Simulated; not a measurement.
# Zn: further runs on a relaxed guess, part 2 of 4

The task, for Zn: see whether it has a gap, which orbitals make up the states near it and how charge is shared, tighten the relaxation, test it by its phonons and see how the gap depends on the functional.

DFT PBE, scalar-relativistic, plane waves, PAW. Earlier steps stand in the parts before.

## 3. Tight relaxation for the response runs, on the response runs' mesh and smearing

input.yaml

```yaml
crystal:
  lattice:
    - [2.5574698433, 2.699e-07, 0.0]
    - [-1.2787351554, 2.2148337188, 0.0]
    - [0.0, 0.0, 29.9064687634]
  atoms:
    - { symbol: Zn, position: [0.0, 0.0, 0.3337210826] }
    - { symbol: Zn, position: [0.0, 0.0, 0.2347178106] }
  periodic: [true, true, false]
basis:
  ecutwfc: 420
kpoints:
  mp_grid: { grid: [24, 24, 1] }
hamiltonian:
  xc: pbe
scf:
  occupations: { method: fermi_dirac, width: 0.15 }
output:
  forces: true
  stress: true
  eigenvalues: true
relax:
  adjacent_minimum: "off"
  f_tol: 0.001
  max_steps: 60
  cell: { stress_2d_tol: 0.005 }
```

Started as:

```bash
> dft run input.yaml --threads 1 --pin off --max-ram 2048MiB --backend cpu --events-out ev --progress --plain --runs-dir out
```

Log:

```text
Warning: RAYON_NUM_THREADS=1 ignored (pool sized by the plan → 1); use --threads N
band count auto-derived: 17 (N_el = 24.0; filled up to band 12; 16 by the electrons, moments and atoms)
Engine: dft, x86_64-unknown-linux-gnu
Pseudopotentials: kind: paw
Pseudopotential: Zn, paw, valence charge 12, recommended cutoff 420 eV (normal), Zn.paw
Functional definition: PBE
  parameter kappa = 0.804
  parameter beta = 0.06672455060314922
  exchange = pbe_x(kappa = kappa, mu = beta*pi^2/3)
  correlation = pbe_c(beta = beta)
Crystal: 2 atoms, lattice volume = 169.401 Å³
Basis set: ecut = 420 eV, 3393 PW (Γ), exchange–correlation on 36×36×400 points (8 copies of the dense FFT grid, shifted against one another)
Bands: 17, of which v1, the nominal top of the filled ones, is band 12 counted from 1 (11 counted from 0)
Symmetry: 24 space group operations
Space group: P6/mmm (ITA 191), of the structure as read, at distance tolerance 5.5e-5 Å
k-points: 61 of 576
Non-local potential: Zn, projectors of the file, l = 0: 2, l = 1: 2, l = 2: 3, l = 3: 1
PAW form: soft (Blöchl's): semilocal exchange-correlation on the pseudo side does not see the compensation charge
PAW one-centre angular grid: Zn, 590 points (default); XC on 64 Gauss nodes
Initial density: superposition of atomic densities (neutral atoms: chi_scale 0, normalization atom), corrected by the library's trained network
Initial wavefunctions: pseudopotential atomic-orbital guess
Functional: x = pbe(κ = 0.804, μ = 0.2195149727645171), c = pbe(β = 0.06672455060314922)
SCF iter   1: F=—  HF=-6637.743948 eV  |F-HF|=—  |Δ(HF+E_count)|=         —  Δρ=2.45e-3  dr2=6.71e-2  ethr=1.77e-3  ⟨swp⟩=11.5  Hψ=8521  notcnv=0
preconditioner: auto → LDOS  [metal: Δε(μ)=0.186 eV  Ē_g=11.529 eV  σ=0.150 eV  W_gap=0.29  n_scr=18 (ndim 8)  ℏωp=14.0 eV  f_vac=0.759  D(μ)=0.66/eV (n_scr^D=6)  β→1.0]
SCF iter   2: F=—  HF=-6637.738280 eV  |F-HF|=—  |Δ(HF+E_count)|=   5.67e-3  Δρ=3.21e-3  dr2=4.08e-2  ethr=2.80e-4  ⟨swp⟩=2.8  Hψ=2833  notcnv=0
SCF iter   3: F=—  HF=-6637.730376 eV  |F-HF|=—  |Δ(HF+E_count)|=   7.90e-3  Δρ=7.73e-4  dr2=6.02e-4  ethr=1.70e-4  ⟨swp⟩=3.0  Hψ=2436  notcnv=0
SCF iter   4: F=—  HF=-6637.730521 eV  |F-HF|=—  |Δ(HF+E_count)|=   1.45e-4  Δρ=5.47e-4  dr2=4.74e-4  ethr=2.51e-6  ⟨swp⟩=2.7  Hψ=2239  notcnv=0
SCF iter   5: F=—  HF=-6637.730428 eV  |F-HF|=—  |Δ(HF+E_count)|=   9.23e-5  Δρ=2.10e-4  dr2=8.46e-5  ethr=1.97e-6  ⟨swp⟩=2.5  Hψ=2030  notcnv=0
SCF iter   6: F=—  HF=-6637.730404 eV  |F-HF|=—  |Δ(HF+E_count)|=   2.45e-5  Δρ=4.83e-5  dr2=4.36e-6  ethr=3.53e-7  ⟨swp⟩=2.7  Hψ=2084  notcnv=0
iter 7 did not close the SCF: its close was put off until two iterations running show no level that it waits for move by more than its bar (scf_convergence_deferred on its scf_iter line)
SCF iter   7: F=-6637.730403 eV  HF=-6637.730403 eV  |F-HF|=7.39e-8  |Δ(HF+E_count)|=   1.06e-6  Δρ=6.24e-6  dr2=7.41e-8  ethr=4.17e-10  ⟨swp⟩=12.2  Hψ=9091  notcnv=0
iter 8 did not close the SCF: its close was put off until two iterations running show no level that it waits for move by more than its bar (scf_convergence_deferred on its scf_iter line)
SCF iter   8: F=-6637.730403 eV  HF=-6637.730403 eV  |F-HF|=1.28e-9  |Δ(HF+E_count)|=   9.57e-9  Δρ=3.60e-7  dr2=3.10e-10  ethr=3.09e-10  ⟨swp⟩=5.1  Hψ=5371  notcnv=0
SCF iter   9: F=-6637.730403 eV  HF=-6637.730403 eV  |F-HF|=3.91e-11  |Δ(HF+E_count)|=   1.46e-9  Δρ=2.15e-8  dr2=6.51e-13  ethr=1.29e-12  ⟨swp⟩=2.5  Hψ=3864  notcnv=0
SCF 1 converged in 9 iterations: F = -6637.730403 eV  dr2 = 6.51e-13
relax step   1: F+E_penalty+E_count = -6637.73040270 eV  Δ(F+E_penalty+E_count) = +0.000e0 eV  max|allowed force component| = 2.485e-2 eV/Å  Δτ_max = 0.0000 Å  P = +0.042 N/m  Ω = 169.401 Å³  fix = [c, alpha, beta]  reactions: c +0.000 N/m  (9 SCF iters, dr2 threshold 1.00e-7 eV, accepted)
Crystal: 2 atoms, lattice volume = 169.443 Å³
Initial density: handed on by an earlier stage of this run
Initial wavefunctions: those handed on with the density
iter 1 solved again at ethr=8.65e-7 eV; its pass at ethr=3.10e-3 eV (dr2=2.08e-4 eV) is discarded
SCF iter   1: F=—  HF=-6637.730664 eV  |F-HF|=—  |Δ(HF+E_count)|=         —  Δρ=4.80e-4  dr2=1.92e-4  ethr=8.65e-7  ⟨swp⟩=4.8  Hψ=8397  notcnv=0
preconditioner: auto → LDOS  [metal: Δε(μ)=0.126 eV  Ē_g=11.675 eV  σ=0.150 eV  W_gap=0.20  n_scr=18 (ndim 8)  ℏωp=14.0 eV  f_vac=0.755  D(μ)=0.66/eV (n_scr^D=8)  β→1.0]
SCF iter   2: F=—  HF=-6637.730676 eV  |F-HF|=—  |Δ(HF+E_count)|=   1.17e-5  Δρ=1.91e-4  dr2=6.63e-5  ethr=8.01e-7  ⟨swp⟩=2.1  Hψ=1788  notcnv=0
SCF iter   3: F=—  HF=-6637.730667 eV  |F-HF|=—  |Δ(HF+E_count)|=   8.75e-6  Δρ=1.79e-4  dr2=3.84e-5  ethr=2.76e-7  ⟨swp⟩=2.9  Hψ=2476  notcnv=0
SCF iter   4: F=—  HF=-6637.730654 eV  |F-HF|=—  |Δ(HF+E_count)|=   1.38e-5  Δρ=3.91e-5  dr2=6.39e-6  ethr=1.60e-7  ⟨swp⟩=2.4  Hψ=1874  notcnv=0
SCF iter   5: F=—  HF=-6637.730654 eV  |F-HF|=—  |Δ(HF+E_count)|=   4.38e-8  Δρ=1.31e-5  dr2=3.59e-7  ethr=2.66e-8  ⟨swp⟩=2.5  Hψ=1835  notcnv=0
iter 6 did not close the SCF: its close was put off until two iterations running show no level that it waits for move by more than its bar (scf_convergence_deferred on its scf_iter line)
SCF iter   6: F=-6637.730654 eV  HF=-6637.730654 eV  |F-HF|=1.53e-8  |Δ(HF+E_count)|=   2.08e-7  Δρ=2.33e-6  dr2=1.07e-8  ethr=1.61e-10  ⟨swp⟩=9.0  Hψ=8180  notcnv=0
iter 7 did not close the SCF: its close was put off until two iterations running show no level that it waits for move by more than its bar (scf_convergence_deferred on its scf_iter line)
SCF iter   7: F=-6637.730654 eV  HF=-6637.730654 eV  |F-HF|=8.64e-10  |Δ(HF+E_count)|=   2.20e-8  Δρ=1.79e-7  dr2=9.46e-11  ethr=4.44e-11  ⟨swp⟩=4.5  Hψ=4882  notcnv=0
SCF iter   8: F=-6637.730654 eV  HF=-6637.730654 eV  |F-HF|=8.37e-11  |Δ(HF+E_count)|=  8.78e-10  Δρ=1.75e-8  dr2=4.53e-13  ethr=1.00e-12  ⟨swp⟩=3.0  Hψ=3608  notcnv=0
SCF 2 converged in 8 iterations: F = -6637.730654 eV  dr2 = 4.53e-13
relax step   2: F+E_penalty+E_count = -6637.73065391 eV  Δ(F+E_penalty+E_count) = -2.512e-4 eV  max|allowed force component| = 1.264e-2 eV/Å  Δτ_max = 0.0229 Å  P = +0.013 N/m  Ω = 169.443 Å³  energy of the carried Pulay correction = -4.433e-6 eV  fix = [c, alpha, beta]  reactions: c +0.000 N/m  (8 SCF iters, dr2 threshold 3.86e-8 eV, accepted)
Crystal: 2 atoms, lattice volume = 169.442 Å³
iter 1 solved again at ethr=1.01e-7 eV; its pass at ethr=3.10e-3 eV (dr2=2.43e-5 eV) is discarded
SCF iter   1: F=—  HF=-6637.730767 eV  |F-HF|=—  |Δ(HF+E_count)|=         —  Δρ=1.61e-4  dr2=2.16e-5  ethr=1.01e-7  ⟨swp⟩=4.9  Hψ=8007  notcnv=0
preconditioner: auto → LDOS  [metal: Δε(μ)=0.142 eV  Ē_g=11.672 eV  σ=0.150 eV  W_gap=0.23  n_scr=18 (ndim 8)  ℏωp=14.0 eV  f_vac=0.756  D(μ)=0.65/eV (n_scr^D=6)  β→1.0]
SCF iter   2: F=—  HF=-6637.730760 eV  |F-HF|=—  |Δ(HF+E_count)|=   7.31e-6  Δρ=6.41e-5  dr2=6.82e-6  ethr=9.00e-8  ⟨swp⟩=2.0  Hψ=1770  notcnv=0
SCF iter   3: F=—  HF=-6637.730760 eV  |F-HF|=—  |Δ(HF+E_count)|=   2.72e-7  Δρ=6.24e-5  dr2=4.57e-6  ethr=2.84e-8  ⟨swp⟩=3.0  Hψ=2470  notcnv=0
SCF iter   4: F=—  HF=-6637.730759 eV  |F-HF|=—  |Δ(HF+E_count)|=   1.31e-6  Δρ=1.17e-5  dr2=5.54e-7  ethr=1.90e-8  ⟨swp⟩=2.3  Hψ=1800  notcnv=0
SCF iter   5: F=—  HF=-6637.730759 eV  |F-HF|=—  |Δ(HF+E_count)|=   1.32e-7  Δρ=3.70e-6  dr2=2.23e-8  ethr=2.31e-9  ⟨swp⟩=2.5  Hψ=1898  notcnv=0
iter 6 did not close the SCF: its close was put off until two iterations running show no level that it waits for move by more than its bar (scf_convergence_deferred on its scf_iter line)
SCF iter   6: F=-6637.730759 eV  HF=-6637.730759 eV  |F-HF|=4.61e-9  |Δ(HF+E_count)|=   5.07e-8  Δρ=6.65e-7  dr2=7.10e-10  ethr=4.16e-11  ⟨swp⟩=10.8  Hψ=7224  notcnv=0
iter 7 did not close the SCF: its close was put off until two iterations running show no level that it waits for move by more than its bar (scf_convergence_deferred on its scf_iter line)
SCF iter   7: F=-6637.730759 eV  HF=-6637.730759 eV  |F-HF|=6.64e-11  |Δ(HF+E_count)|=   5.02e-9  Δρ=5.08e-8  dr2=6.59e-12  ethr=2.96e-12  ⟨swp⟩=3.4  Hψ=4368  notcnv=0
SCF iter   8: F=-6637.730759 eV  HF=-6637.730759 eV  |F-HF|=3.91e-11  |Δ(HF+E_count)|=  1.20e-10  Δρ=6.06e-9  dr2=6.88e-14  ethr=1.00e-12  ⟨swp⟩=2.5  Hψ=3193  notcnv=0
SCF 3 converged in 8 iterations: F = -6637.730759 eV  dr2 = 6.88e-14
relax step   3: F+E_penalty+E_count = -6637.73075884 eV  Δ(F+E_penalty+E_count) = -1.049e-4 eV  max|allowed force component| = 8.123e-4 eV/Å  Δτ_max = 0.0077 Å  P = +0.017 N/m  Ω = 169.442 Å³  energy of the carried Pulay correction = -4.277e-6 eV  fix = [c, alpha, beta]  reactions: c +0.000 N/m  (8 SCF iters, dr2 threshold 9.99e-9 eV, accepted)
Crystal: 2 atoms, lattice volume = 169.489 Å³
iter 1 solved again at ethr=8.62e-10 eV; its pass at ethr=3.10e-3 eV (dr2=2.07e-7 eV) is discarded
SCF iter   1: F=—  HF=-6637.730764 eV  |F-HF|=—  |Δ(HF+E_count)|=         —  Δρ=1.69e-5  dr2=3.24e-7  ethr=8.62e-10  ⟨swp⟩=4.0  Hψ=7987  notcnv=0
preconditioner: auto → LDOS  [metal: Δε(μ)=0.140 eV  Ē_g=11.674 eV  σ=0.150 eV  W_gap=0.22  n_scr=18 (ndim 8)  ℏωp=14.0 eV  f_vac=0.756  D(μ)=0.65/eV (n_scr^D=6)  β→1.0]
SCF iter   2: F=—  HF=-6637.730755 eV  |F-HF|=—  |Δ(HF+E_count)|=   9.26e-6  Δρ=2.40e-5  dr2=5.26e-7  ethr=8.62e-10  ⟨swp⟩=2.0  Hψ=1791  notcnv=0
SCF iter   3: F=—  HF=-6637.730755 eV  |F-HF|=—  |Δ(HF+E_count)|=   1.83e-7  Δρ=6.38e-6  dr2=3.70e-8  ethr=8.62e-10  ⟨swp⟩=2.9  Hψ=2223  notcnv=0
SCF iter   4: F=—  HF=-6637.730755 eV  |F-HF|=—  |Δ(HF+E_count)|=   5.89e-9  Δρ=6.53e-7  dr2=5.05e-10  ethr=1.54e-10  ⟨swp⟩=2.6  Hψ=1966  notcnv=0
iter 5 did not close the SCF: its close was put off until two iterations running show no level that it waits for move by more than its bar (scf_convergence_deferred on its scf_iter line)
SCF iter   5: F=-6637.730755 eV  HF=-6637.730755 eV  |F-HF|=6.13e-10  |Δ(HF+E_count)|=   3.06e-9  Δρ=1.74e-7  dr2=1.34e-10  ethr=1.72e-12  ⟨swp⟩=9.2  Hψ=7018  notcnv=0
iter 6 did not close the SCF: its close was put off until two iterations running show no level that it waits for move by more than its bar (scf_convergence_deferred on its scf_iter line)
SCF iter   6: F=-6637.730755 eV  HF=-6637.730755 eV  |F-HF|=1.58e-10  |Δ(HF+E_count)|=  5.67e-10  Δρ=4.62e-8  dr2=1.62e-12  ethr=1.00e-12  ⟨swp⟩=4.2  Hψ=4852  notcnv=0
SCF iter   7: F=-6637.730755 eV  HF=-6637.730755 eV  |F-HF|=2.82e-11  |Δ(HF+E_count)|=  1.46e-10  Δρ=6.91e-9  dr2=5.60e-14  ethr=1.00e-12  ⟨swp⟩=3.9  Hψ=3859  notcnv=0
SCF 4 converged in 7 iterations: F = -6637.730755 eV  dr2 = 5.60e-14
relax step   4: F+E_penalty+E_count = -6637.73075471 eV  Δ(F+E_penalty+E_count) = +4.129e-6 eV  max|allowed force component| = 4.952e-4 eV/Å  Δτ_max = 0.0002 Å  P = -0.004 N/m  Ω = 169.489 Å³  energy of the carried Pulay correction = -9.305e-6 eV  fix = [c, alpha, beta]  reactions: c -0.000 N/m  (7 SCF iters, dr2 threshold 4.12e-10 eV, accepted)
Initial wavefunctions: pseudopotential atomic-orbital guess (no wavefunctions were taken with the density)
iter 1 solved again at ethr=8.01e-7 eV; its pass at ethr=3.10e-3 eV (dr2=1.92e-4 eV) is discarded
SCF iter   1: F=—  HF=-6637.730775 eV  |F-HF|=—  |Δ(HF+E_count)|=         —  Δρ=7.15e-7  dr2=7.44e-10  ethr=8.01e-7  ⟨swp⟩=4.5  Hψ=12551  notcnv=0
eigensolver tolerance schedule: the retry pair's looser diagonalisation over-reported the residual by 258456.70 of it (diagonalisation noise at an unbounded share of the residual, at the tolerance the schedule requests for it); recorded, not acted on — ethr = c·dr2/N_el stays at c = 1.0e-1
preconditioner: auto → LDOS  [metal: Δε(μ)=0.140 eV  Ē_g=11.676 eV  σ=0.150 eV  W_gap=0.22  n_scr=18 (ndim 8)  ℏωp=14.0 eV  f_vac=0.756  D(μ)=0.65/eV (n_scr^D=6)  β→1.0]
SCF iter   2: F=—  HF=-6637.730765 eV  |F-HF|=—  |Δ(HF+E_count)|=   1.01e-5  Δρ=7.36e-7  dr2=8.89e-10  ethr=3.10e-12  ⟨swp⟩=6.7  Hψ=4916  notcnv=0
SCF iter   3: F=—  HF=-6637.730765 eV  |F-HF|=—  |Δ(HF+E_count)|=   1.05e-9  Δρ=2.39e-7  dr2=1.03e-10  ethr=3.10e-12  ⟨swp⟩=2.1  Hψ=1761  notcnv=0
SCF iter   4: F=—  HF=-6637.730765 eV  |F-HF|=—  |Δ(HF+E_count)|=  7.82e-11  Δρ=5.19e-7  dr2=2.48e-10  ethr=4.30e-13 (applied; sched 1.00e-12)  ⟨swp⟩=3.1  Hψ=2612  notcnv=0
SCF iter   5: F=—  HF=-6637.730765 eV  |F-HF|=—  |Δ(HF+E_count)|=  5.73e-11  Δρ=2.85e-8  dr2=1.57e-12  ethr=1.00e-12  ⟨swp⟩=2.0  Hψ=1692  notcnv=0
SCF iter   6: F=—  HF=-6637.730765 eV  |F-HF|=—  |Δ(HF+E_count)|=  8.28e-11  Δρ=1.02e-8  dr2=1.40e-13  ethr=6.56e-15 (applied; sched 1.00e-12)  ⟨swp⟩=3.7  Hψ=2779  notcnv=0
SCF iter   7: F=-6637.730765 eV  HF=-6637.730765 eV  |F-HF|=3.64e-11  |Δ(HF+E_count)|=  4.55e-11  Δρ=3.37e-9  dr2=3.08e-14  ethr=1.00e-12  ⟨swp⟩=8.7  Hψ=6067  notcnv=0
SCF 5 converged in 7 iterations: F = -6637.730765 eV  dr2 = 3.08e-14
relax step   5: F+E_penalty+E_count = -6637.73076483 eV  Δ(F+E_penalty+E_count) = -1.011e-5 eV  max|allowed force component| = 4.906e-4 eV/Å  Δτ_max = 0.0000 Å  P = -0.004 N/m  Ω = 169.489 Å³  fix = [c, alpha, beta]  reactions: c -0.000 N/m  stress off target by 4.03e-3 N/m on what of the cell is left free  SCF on the basis re-selected at this cell (its energy is not comparable with the rows above)  (7 SCF iters)
basis re-selected at this cell: Δ(F+E_penalty+E_count) = -1.011e-5 eV, ΔP = +0.000 N/m vs the last step (what re-selecting the basis moved, of the pressure what is left beyond the Pulay correction that the steps carried, after the strain that the cell walked since its last selection, with what the two solves' SCF thresholds leave and, on support functions, any second-order correction that the steps lacked; it is no measure of the basis error at this ecutwfc). This SCF's stress stands 4.03e-3 N/m from its target on what of the cell is left free (relax.cell.stress_2d_tol is 5.00e-3 N/m) and its largest allowed force component is 4.91e-4 eV/Å (relax.f_tol is 1.00e-3 eV/Å): within both
SCF converged after 7 iterations
Free energy (F): -6637.730765 eV
Harris-Foulkes:  -6637.730765 eV  (|F-HF|=3.64e-11)
Internal energy: -6637.683221 eV  (E = F + TS)
E sigma→0 (E₀):  -6637.706993 eV
Entropy (-TS):   -0.047544 eV (-23.772 meV/atom)
Fermi energy:    -4.075483 eV
--- Per-component energies (eV) ---
  E_band       = -259.568549
  E_kinetic    = 261.313010
  E_local      = -55707.772997  (includes V_loc(G=0)·N_el)
  E_nonlocal   = 1219.652399
  E_hartree    = 27426.292570
  E_xc         = -274.850371
  E_vxc        = -104.317301  (∫ρ·V_xc dr)
  E_paw        = -3648.137836  (= ΣΔE_a)
  E_vpaw       = -781.028079  (= ΣTr[D̂ρ^β])
  E_aug_tail   = -0.000740  (compensation charges beyond the density's cutoff)
  E_ewald      = 24085.820743
  E_smearing   = -0.047544  (= −TS)
  E_closure    = 0.000000  (closes the sum)
  Σ components = -6637.730765   (vs F -6637.730765, Δ=0.00e0)
--- Forces (eV/Å), atoms counted from 1 ---
  atom   1  Zn     0.00000000    -0.00000000    -0.00049062
  atom   2  Zn    -0.00000000     0.00000000     0.00049062
  max |Σ_I F_I| component: 0.00e0 eV/Å
--- 2D stress c σ (N/m, compression-positive) ---
       -0.004030      -0.000000      -0.000000
       -0.000000      -0.004030      -0.000000
       -0.000000      -0.000000      -0.000000
  P = ½ c Tr σ = -0.0040 N/m
--- Band table (eV; the first three rows and the last of 61) ---
  k-point 0: bands = ["-13.3560", "-12.8598", "-11.6370", "-11.5474", "-11.5474", "-11.5367", "-11.5367", "-10.9952", "-10.9952", "-10.9503", "-10.9503", "-10.2205", "-6.1737", "-2.6591", "-0.3908 (-0.3995°)", "0.0372", "0.7531"]
  k-point 1: bands = ["-13.3031", "-12.8193", "-11.6281", "-11.5559", "-11.5449", "-11.5329", "-11.5222", "-11.0137", "-10.9979", "-10.9680", "-10.9527", "-10.1950", "-6.1034", "-2.6012", "-0.3381 (-0.3468°)", "0.0917", "0.8058"]
  k-point 2: bands = ["-13.1480", "-12.7029", "-11.6049", "-11.5762", "-11.5673", "-11.4899", "-11.4796", "-11.0637", "-11.0176", "-11.0057", "-10.9597", "-10.1173", "-5.8961", "-2.4284", "-0.1798 (-0.1885°)", "0.2549", "0.9640"]
  k-point 60: bands = ["-11.6230", "-11.6230", "-11.5207", "-11.5207", "-11.5141", "-11.5141", "-11.4339", "-11.4339", "-11.2806", "-11.0204", "-1.9581", "-1.9581", "-1.5738", "-0.7072", "-0.7072", "0.4834", "3.0663"]
  ° read free of the cell's end (the report's vacuum.weakly_bound_levels)
--- Relaxed structure (4 steps of the walk, 4 accepted, 1 SCFs on fresh bases) ---
  F+E_penalty+E_count = -6637.73076483 eV   max|allowed force component| = 4.906e-4 eV/Å   (the final SCF, on the basis selected at the relaxed cell)
  cell:  # Å, volume = 169.4894 Å³
    - [2.5581342887860177, 2.6997574846389964e-7, -1.0987486285890716e-83]
    - [-1.2790673781988653, 2.215409145392854, 4.519926933918886e-85]
    - [-1.284851502279149e-82, -6.807778475629792e-83, 29.9064687634]
  atoms:
    - { symbol: Zn, position: [-6.27112340998757e-20, -1.2542244527327536e-19, 0.33422306940429375] }
    - { symbol: Zn, position: [6.27112340998757e-20, 1.2542244527327536e-19, 0.23421582379570632] }
```

Wall time 42 s (1 thread of Intel Xeon 6975P-C (Granite Rapids), shared host); peak memory 0.55 GiB.

Relaxation path:

| step | energy from step 1 (eV/cell) | largest force component (eV/Å) | area (Å²) |
| --- | --- | --- | --- |
| 1 | 0.0000 | 0.0249 | 5.664 |
| 2 | -0.0003 | 0.0126 | 5.666 |
| 3 | -0.0004 | 0.0008 | 5.666 |
| 4 | -0.0004 | 0.0005 | 5.667 |
| 5 | -0.0004 | 0.0005 | 5.667 |

Step 1 is the start. The plane-wave basis is chosen anew at step 5, where the geometry repeats and the energy can jump.

|  | before | after |
| --- | --- | --- |
| a (Å) | 2.557 | 2.558 |
| b (Å) | 2.557 | 2.558 |
| γ (°) | 120.0 | 120.0 |
| area (Å²/atom) | 2.83 | 2.83 |
| thickness between outermost nuclei (Å) | 2.96 | 2.99 |
| shortest distance (Å) | 2.557 | 2.558 |
| layer group | p6/mmm (No. 80) | p6/mmm (No. 80) |

(Part 2 of 4 ends here.)
